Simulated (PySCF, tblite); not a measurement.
# C5H12GaNSi: geometry, infrared bands and NMR shifts

What infrared bands and NMR shifts should C5H12GaNSi (`C#[C][GaH][N]([SiH3])C(C)C`) show?

The runs use tblite 0.8.0 and PySCF 2.14.0, with density-fitted response routines of our own; the level of theory stands in each step. All values are computed, except where a source is named. Atoms count from 0, in the outputs and in this text.

**1. Starting geometry**

20 atoms, charge 0, multiplicity 1; geometry from: force field or distance geometry start.

Bonds of the start (Å): C0–C1 1.21, C1–Ga2 1.97, Ga2–N3 2.09, N3–Si4 1.80, N3–C5 1.46, C5–C6 1.51, C5–C7 1.52, C0–H8 1.07, Ga2–H9 1.57, Si4–H10 1.44, Si4–H11 1.48, Si4–H12 1.49, C5–H13 1.10, C6–H14 1.11, C6–H15 1.12, C6–H16 1.11, C7–H17 1.10, C7–H18 1.12, C7–H19 1.11.

**2. Relaxing the molecule with GFN2-xTB**

The job: settings as JSON, then the geometry in Å.

```
{"job": {"kind": "relax", "xc": "GFN2-xTB", "basis": "xTB"}, "charge": 0, "multiplicity": 1}
C      3.754000     2.428400    -1.241900
C      2.821200     1.802900    -0.791200
Ga     1.346500     0.761200    -0.002400
N     -0.068700    -0.409100    -0.995800
Si     0.607600    -1.998000    -0.496400
C     -1.393100    -0.308400    -0.396600
C     -1.381300    -0.738000     1.050900
C     -1.869500     1.133100    -0.384800
H      4.556900     3.001900    -1.649700
H      1.611500     0.440400     1.508900
H      0.826600    -1.991500     0.929000
H     -0.233800    -3.113800    -0.977000
H      1.890200    -2.156500    -1.228800
H     -2.101800    -0.934700    -0.956900
H     -0.689800    -0.069700     1.597500
H     -2.401400    -0.479200     1.446800
H     -1.186100    -1.818500     1.190300
H     -1.053000     1.849900    -0.214200
H     -2.568300     1.242300     0.482600
H     -2.472900     1.368000    -1.282900
```

The run is started by

```sh
$ OMP_NUM_THREADS=1 python probes_run.py task.json out
```

One launch serves the whole session: the jobs run in the order shown.

The program printed:

```text
step      E/eV     max force
  0    -614.27147    1.898
  1    -614.46787    0.988
  2    -614.56546    0.868
  3    -614.61763    2.420
  4    -614.69902    0.911
  5    -614.76047    0.701
  6    -614.83443    0.544
  7    -614.87430    0.596
  8    -614.92829    0.453
  9    -614.95818    0.417
 10    -614.99035    0.407
 11    -615.02288    0.573
 12    -615.05072    0.578
 13    -615.07495    0.364
 14    -615.09437    0.316
 15    -615.11034    0.407
 16    -615.12686    0.511
 17    -615.13835    0.374
 18    -615.14599    0.189
 19    -615.15322    0.219
 20    -615.16274    0.287
 21    -615.17636    0.372
 22    -615.19180    0.391
 23    -615.20654    0.449
 24    -615.21904    0.348
 25    -615.22926    0.311
 26    -615.23784    0.219
 27    -615.24454    0.193
 28    -615.25013    0.204
 29    -615.25679    0.290
 30    -615.26550    0.290
 31    -615.27458    0.213
 32    -615.28326    0.238
 33    -615.29173    0.279
 34    -615.30213    0.344
 35    -615.31378    0.226
 36    -615.32139    0.243
 37    -615.32818    0.221
 38    -615.33604    0.295
 39    -615.34349    0.258
 40    -615.34906    0.174
 41    -615.35349    0.133
 42    -615.35821    0.183
 43    -615.36130    0.149
 44    -615.36387    0.114
 45    -615.36602    0.101
 46    -615.36860    0.129
 47    -615.37180    0.198
 48    -615.37435    0.094
 49    -615.37581    0.076
 50    -615.37681    0.094
 51    -615.37779    0.103
 52    -615.37881    0.091
 53    -615.38017    0.063
 54    -615.38068    0.067
 55    -615.38142    0.060
 56    -615.38200    0.079
 57    -615.38277    0.077
 58    -615.38356    0.061
 59    -615.38426    0.062
 60    -615.38480    0.050
 61    -615.38536    0.063
 62    -615.38609    0.059
 63    -615.38682    0.055
 64    -615.38731    0.041
 65    -615.38762    0.036
 66    -615.38793    0.042
 67    -615.38840    0.049
 68    -615.38899    0.053
 69    -615.38954    0.057
 70    -615.38999    0.061
 71    -615.39044    0.059
 72    -615.39099    0.053
 73    -615.39174    0.077
 74    -615.39276    0.088
 75    -615.39410    0.094
 76    -615.39559    0.078
 77    -615.39691    0.076
 78    -615.39789    0.062
 79    -615.39877    0.063
 80    -615.39969    0.077
 81    -615.40078    0.107
 82    -615.40203    0.066
 83    -615.40311    0.086
 84    -615.40424    0.079
 85    -615.40549    0.069
 86    -615.40655    0.084
 87    -615.40734    0.065
 88    -615.40807    0.065
 89    -615.40888    0.057
 90    -615.40971    0.057
 91    -615.41023    0.052
 92    -615.41084    0.046
 93    -615.41127    0.042
 94    -615.41167    0.036
 95    -615.41200    0.040
 96    -615.41233    0.041
 97    -615.41266    0.045
 98    -615.41303    0.051
 99    -615.41340    0.043
100    -615.41372    0.028
101    -615.41385    0.027
102    -615.41396    0.023
103    -615.41407    0.018
104    -615.41418    0.023
105    -615.41429    0.021
106    -615.41438    0.026
107    -615.41447    0.023
108    -615.41458    0.025
109    -615.41474    0.028
110    -615.41494    0.031
111    -615.41515    0.036
112    -615.41536    0.033
113    -615.41553    0.030
114    -615.41566    0.027
115    -615.41578    0.030
116    -615.41591    0.026
117    -615.41604    0.033
118    -615.41614    0.025
119    -615.41624    0.016
120    -615.41630    0.017
121    -615.41634    0.015
122    -615.41640    0.025
123    -615.41650    0.028
124    -615.41664    0.030
125    -615.41680    0.028
126    -615.41692    0.028
127    -615.41704    0.027
128    -615.41720    0.026
129    -615.41745    0.034
130    -615.41778    0.037
131    -615.41814    0.033
132    -615.41846    0.029
133    -615.41870    0.027
134    -615.41887    0.027
135    -615.41901    0.028
136    -615.41919    0.029
137    -615.41948    0.036
138    -615.41998    0.044
139    -615.42071    0.063
140    -615.42167    0.093
141    -615.42226    0.283
142    -615.42379    0.076
143    -615.42495    0.080
144    -615.42720    0.158
145    -615.42800    0.095
146    -615.42915    0.076
147    -615.43066    0.266
148    -615.43157    0.135
149    -615.43276    0.093
150    -615.43473    0.156
151    -615.43577    0.117
152    -615.43738    0.103
153    -615.43932    0.089
154    -615.44040    0.232
155    -615.44145    0.085
156    -615.44240    0.201
157    -615.44343    0.217
158    -615.44444    0.095
159    -615.44522    0.057
160    -615.44594    0.050
161    -615.44651    0.033
162    -615.44690    0.041
163    -615.44717    0.033
164    -615.44740    0.054
165    -615.44735    0.050
166    -615.44750    0.065
167    -615.44760    0.058
168    -615.44790    0.029
169    -615.44801    0.033
170    -615.44825    0.033
171    -615.44848    0.028
172    -615.44874    0.024
173    -615.44891    0.023
174    -615.44912    0.029
175    -615.44927    0.028
176    -615.44943    0.063
177    -615.44961    0.030
178    -615.44981    0.029
179    -615.44999    0.041
180    -615.45010    0.033
181    -615.45024    0.030
182    -615.45039    0.034
183    -615.45053    0.041
184    -615.45070    0.040
185    -615.45088    0.026
186    -615.45102    0.019
187    -615.45109    0.016
188    -615.45113    0.019
189    -615.45117    0.014
190    -615.45120    0.010
191    -615.45123    0.010
```

Step by step: (not every step is listed)

```tsv
step	energy from step 0 (eV)	largest force (eV/Å)
0	0.0000	1.8983
1	-0.1964	0.9875
2	-0.2940	0.8679
3	-0.3462	2.4196
4	-0.4275	0.9106
5	-0.4890	0.7008
6	-0.5630	0.5445
7	-0.6028	0.5964
8	-0.6568	0.4530
25	-0.9578	0.3110
42	-1.0867	0.1832
59	-1.1128	0.0622
76	-1.1241	0.0785
93	-1.1398	0.0422
110	-1.1435	0.0311
127	-1.1456	0.0275
144	-1.1557	0.1581
161	-1.1750	0.0329
178	-1.1783	0.0291
186	-1.1795	0.0185
187	-1.1796	0.0161
188	-1.1797	0.0191
189	-1.1797	0.0145
190	-1.1797	0.0103
191	-1.1798	0.0100
```

Distances of close pairs at the start and the end, largest changes first:

```tsv
bond	before (Å)	after (Å)	change (Å)
Ga2–N3	2.088	1.864	-0.224
N3–Si4	1.798	1.730	-0.068
C6–H15	1.124	1.088	-0.036
Si4–H10	1.442	1.477	+0.035
C7–H18	1.119	1.088	-0.031
Si4–H12	1.485	1.465	-0.020
C5–C6	1.510	1.529	+0.019
C6–H16	1.107	1.089	-0.018
```

The end geometry stands in the next job.

**3. Infrared spectrum with GFN2-xTB**

The job: settings as JSON, then the geometry in Å.

```
{"job": {"kind": "ir", "xc": "GFN2-xTB", "basis": "xTB"}, "charge": 0, "multiplicity": 1}
C      4.047891     1.504514    -1.011430
C      2.926436     1.310154    -0.606206
Ga     1.105369     1.138297     0.091082
N      0.046745    -0.296720    -0.450868
Si     0.753650    -1.673298    -1.224096
C     -1.317887    -0.394217     0.052531
C     -1.322138    -0.585513     1.569251
C     -2.100793     0.860560    -0.330897
H      5.028693     1.654301    -1.371926
H      0.615382     2.258436     1.060940
H      1.059581    -2.755220    -0.265947
H     -0.230077    -2.182712    -2.189695
H      1.980809    -1.192714    -1.864365
H     -1.801714    -1.264954    -0.411514
H     -0.840801     0.276481     2.042080
H     -2.337830    -0.677389     1.948422
H     -0.764541    -1.484141     1.828813
H     -1.643036     1.734243     0.142862
H     -3.137712     0.785238    -0.010044
H     -2.073174     0.995333    -1.411724
```

The program printed:

```text
mode    cm-1     km/mol
  1      20.2      0.38
  2      37.5      0.34
  3      67.3      0.37
  4      76.1      0.64
  5     125.3      4.44
  6     144.6      2.35
  7     161.3      3.41
  8     181.3      1.60
  9     214.0      8.31
 10     221.9     22.89
 11     239.6      0.74
 12     325.4     10.07
 13     339.9     84.96
 14     407.8     18.28
 15     418.7     13.65
 16     460.3     46.68
 17     476.3      2.35
 18     572.1     74.46
 19     595.3     13.02
 20     627.8    267.66
 21     679.1     28.49
 22     681.8     93.60
 23     741.5    183.49
 24     790.6    222.17
 25     816.1    360.73
 26     848.0    127.02
 27     909.8     50.63
 28     934.6      2.44
 29     963.1      0.64
 30    1050.8    110.31
 31    1129.2      9.19
 32    1140.3     74.66
 33    1175.1     74.50
 34    1314.6     11.07
 35    1323.2     29.26
 36    1379.0     10.15
 37    1393.1      9.30
 38    1462.5      0.56
 39    1473.1      3.70
 40    1475.1      1.04
 41    1486.5      5.74
 42    1626.5    480.44
 43    2115.8    357.90
 44    2139.5     21.39
 45    2188.2    267.23
 46    2219.0    308.49
 47    2873.4     62.93
 48    2939.7     11.77
 49    2948.8     82.37
 50    3009.2     25.39
 51    3016.6     23.57
 52    3020.1      6.32
 53    3025.0     79.77
 54    3315.0      1.50
```

Which atoms move in the most intense modes:

```tsv
cm⁻¹	km/mol	atoms
628	267.7	H9 72 %
742	183.5	H12 54 %, H11 37 %
791	222.2	H10 49 %, H12 26 %, H11 19 %
816	360.7	H11 44 %, H10 38 %, H12 12 %
1626	480.4	H9 98 %
2116	357.9	H10 96 %
2188	267.2	H11 93 %
2219	308.5	H12 94 %
```

**4. NMR shieldings: PBE0/pcSseg-1**

Settings changed since step 3:

```diff
@@ -1,2 +1,2 @@
-{"job": {"kind": "ir", "xc": "GFN2-xTB", "basis": "xTB"}, "charge": 0, "multiplicity": 1}
+{"job": {"kind": "nmr", "xc": "PBE0", "basis": "pcSseg-1"}, "charge": 0, "multiplicity": 1}
 C      4.047891     1.504514    -1.011430
```

With the program's defaults for keys left out, this is: GIAO PBE0/pcSseg-1 NMR shielding, non-relativistic, gas phase.

The program printed:

```text
coarse grid: 74512 points
cycle   1  E = -2465.7304474940  dE =  7.334e-02  |g| = 1.129e+00  |ddm| = 4.181e+00
cycle   2  E = -2465.5557265482  dE =  1.747e-01  |g| = 1.487e+00  |ddm| = 1.820e+00
cycle   3  E = -2465.8651150820  dE = -3.094e-01  |g| = 2.736e-01  |ddm| = 1.232e+00
cycle   4  E = -2465.8811488467  dE = -1.603e-02  |g| = 7.822e-02  |ddm| = 2.736e-01
cycle   5  E = -2465.8822319679  dE = -1.083e-03  |g| = 1.521e-02  |ddm| = 7.474e-02
cycle   6  E = -2465.8822709357  dE = -3.897e-05  |g| = 4.185e-03  |ddm| = 1.585e-02
cycle   7  E = -2465.8822740964  dE = -3.161e-06  |g| = 2.405e-03  |ddm| = 4.378e-03
final grid: 156712 points
cycle   8  E = -2465.8823206979  dE =  6.131e-06  |g| = 5.470e-03  |ddm| = 5.564e-03
cycle   9  E = -2465.8822874568  dE =  3.324e-05  |g| = 1.263e-02  |ddm| = 1.154e-02
cycle  10  E = -2465.8823284024  dE = -4.095e-05  |g| = 1.733e-04  |ddm| = 7.983e-03
cycle  11  E = -2465.8823284098  dE = -7.401e-09  |g| = 2.323e-05  |ddm| = 1.934e-04
cycle  12  E = -2465.8823284099  dE = -8.777e-11  |g| = 5.674e-06  |ddm| = 1.920e-05
converged SCF energy = -2465.8823284099

GIAO shielding tensors (ppm)
atom      isotropic    diamagn.    paramagn.     s11        s22        s33       span
  0 C       78.838     260.972    -182.134     -2.989     -1.999    241.504    244.493
  1 C       90.462     263.417    -172.955     -8.934     -8.468    288.788    297.722
  2 Ga    1365.750    2639.755   -1274.005   1246.450   1382.353   1468.448    221.998
  3 N      147.111     332.639    -185.528     29.676    193.276    218.381    188.705
  4 Si     400.547     881.361    -480.814    351.722    375.658    474.260    122.538
  5 C      131.497     241.135    -109.638    114.822    122.063    157.605     42.783
  6 C      152.936     249.198     -96.261    127.370    149.502    181.937     54.568
  7 C      152.400     248.721     -96.322    128.820    146.231    182.148     53.328
  8 H       29.520      33.160      -3.641     24.379     24.706     39.475     15.097
  9 H       25.555      28.086      -2.531     19.080     22.161     35.424     16.344
 10 H       26.707      30.027      -3.319     22.761     24.619     32.742      9.981
 11 H       26.955      30.267      -3.313     23.196     25.173     32.495      9.299
 12 H       26.194      30.546      -4.351     21.354     26.969     30.261      8.907
 13 H       28.524      32.089      -3.564     24.557     27.940     33.076      8.519
 14 H       30.480      31.112      -0.631     26.808     31.075     33.558      6.750
 15 H       30.300      29.861       0.439     25.941     27.289     37.671     11.729
 16 H       29.929      30.943      -1.014     26.071     28.361     35.356      9.286
 17 H       30.233      30.841      -0.607     26.293     31.160     33.247      6.954
 18 H       30.368      29.449       0.919     25.881     27.442     37.780     11.900
 19 H       30.177      30.343      -0.167     26.667     28.116     35.746      9.080
```

It took 81 s on 1 thread of Arm Neoverse N1, shared host; peak memory 0.97 GiB.

The references, computed at this level on geometries of the same kind, shield at (ppm): ¹H TMS 31.72, ¹³C TMS 186.9, ²⁹Si TMS 349.2, ¹⁵N NH3 267.7. Their shielding less the atom's gives the shift. The references are single molecules in the gas phase, so shifts against H2O, NH3, PH3, H3PO4 or CFCl3 are not on the usual liquid scales and can be off by tens of ppm. Atoms listed in one row are averaged.

```tsv
atoms	environment	σ (ppm)	δ (ppm)
C0	terminal alkyne carbon	78.8	108.1
C1	alkyne carbon	90.5	96.5
C5	sp3 CH bonded to N	131.5	55.4
C6, C7	methyl carbon	152.7	34.3
H9	hydrogen on a Ga bonded to C, N	25.56	6.16
H10, H11, H12	hydrogen on a silicon bonded to N	26.62	5.10
H13	hydrogen on an sp3 CH bonded to N	28.52	3.19
H8	hydrogen on a terminal alkyne carbon	29.52	2.20
H14, H15, H16, H17, H18, H19	hydrogen on a methyl carbon	30.25	1.47
Ga2	Ga bonded to C, N, H	1366	–
N3	nitrogen bonded to C, Ga, Si	147.1	120.6
Si4	silicon bonded to N, 3 H	400.5	-51.4
```

The run also stored atomic charges by several schemes (e):

```tsv
atoms	Mulliken	IAO	Hirshfeld	ESP fit
C0	-0.23	-0.20	-0.10	-0.25
C1	-0.24	-0.30	-0.20	-0.39
Ga2	0.86	0.65	0.48	0.86
N3	-1.00	-0.71	-0.28	-0.64
Si4	0.61	0.74	0.32	0.45
C5	-0.12	0.02	0.02	0.56
C6, C7	-0.21	-0.41	-0.12	-0.59
```

Mayer bond orders: C0–C1 2.63, C1–Ga2 0.78, Ga2–N3 0.83, N3–Si4 0.94, N3–C5 0.89, C5–C6 1.02, C5–C7 1.03.

**5. Results**

| quantity | value |
| --- | --- |
| strongest single infrared mode (GFN2-xTB) | 1626 cm⁻¹, 480 km/mol |
| zero-point energy (GFN2-xTB) | 90.5 kcal/mol |
| ¹³C shifts against TMS (PBE0/pcSseg-1, means over atoms taken as alike) | 108.1, 96.5, 55.4, 34.3 ppm |
| ¹H shifts against TMS (PBE0/pcSseg-1, means over atoms taken as alike) | 6.16, 5.10, 3.19, 2.20, 1.47 ppm |
| ¹⁵N shifts against NH3 (PBE0/pcSseg-1) | 120.6 ppm |
| ²⁹Si shifts against TMS (PBE0/pcSseg-1) | -51.4 ppm |
| shieldings of Ga (PBE0/pcSseg-1) | Ga2 1365.8 ppm |

**Reading.** The optimisation took 191 steps and gained 1.180 eV; among the close pairs (by a distance rule), Ga2–N3 changed most, from 2.088 to 1.864 Å. All 54 modes are real, so the xTB geometry is a minimum. The strongest single mode, at 1626 cm⁻¹, moves mainly H9. GFN2-xTB is a fitted tight-binding method: band positions and strengths are rough. Its intensities can rank the bands wrongly. At PBE0/pcSseg-1: Shielding is most anisotropic at C1 (span 298 ppm, paramagnetic term -173 ppm). Spin-orbit coupling is left out, which matters for shieldings and couplings at and beside the heavy atoms.
